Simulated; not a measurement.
C2H5FOTe, SMILES CC(O)(F)[TeH], energies of removing a hydrogen

With the program, Python API.

Run as a notebook:

In [1]:
```python
import dft as az


def energy(molecule, charge=0, unpaired=0):
    calc = molecule.calculation().basis(gaussian="def2-SVPD").correlation("mp2")
    if charge:
        calc = calc.charge(charge)
    if unpaired:
        calc = calc.spin("collinear", total=unpaired)
    return calc.run(threads=1, pin="off").report["free_energy_ev"]
```

In [2]:
```python
def without(molecule, index):
    rest = az.Crystal.molecule()
    for i, site in enumerate(molecule.cartesian_sites):
        if i != index:
            rest = rest.atom(site.symbol, site.position_ang)
    return rest
```

In [3]:
```python
system = (
    az.Crystal.molecule()
    .atom("C", (-1.0449, -0.6497, 0.0653))
    .atom("C", (0.2932, 0.0092, -0.0718))
    .atom("O", (0.7291, 0.4258, 1.1723))
    .atom("F", (1.2454, -0.9005, -0.6259))
    .atom("Te", (0.2109, 1.7156, -1.3825))
    .atom("H", (-1.0553, -1.4879, 0.7034))
    .atom("H", (-1.7729, 0.132, 0.4992))
    .atom("H", (-1.4267, -0.8906, -0.9547))
    .atom("H", (0.9876, -0.3817, 1.7374))
    .atom("H", (1.9167, 1.9767, -1.1398))
)
```

In [4]:
```python
whole = energy(system, 0)
hydrogen = energy(az.Crystal.molecule().atom("H", (0, 0, 0)), 0, 1)
print(f"E(molecule) = {whole:.5f} eV, E(H) = {hydrogen:.5f} eV")
for index in [7, 8, 9]:
    radical = energy(without(system, index), 0, 1)
    print(f"H{index}: homolysis {(radical + hydrogen - whole):.3f} eV")
```
```text
E(molecule) = -14164.77201 eV, E(H) = -13.58606 eV
H7: homolysis 4.893 eV
H8: homolysis 4.694 eV
H9: homolysis 2.888 eV
```

Reading the output:
- Total energies depend on the basis set; only differences at equal settings carry meaning.
- The geometry is a force-field or estimated start, not a minimum of this method, and the basis set is short of its limit. All parts are taken at fixed geometry, without zero-point energy.
- def2 sets replace the cores of elements past krypton by effective core potentials.
- The spin-orbit lowering of heavy atoms is left out.
- The whole script took 91 s on 1 thread of Arm Neoverse V1 (shared host), peak memory 0.6 GiB.

(Lines on the test bed's own set-up are left out of the output.)
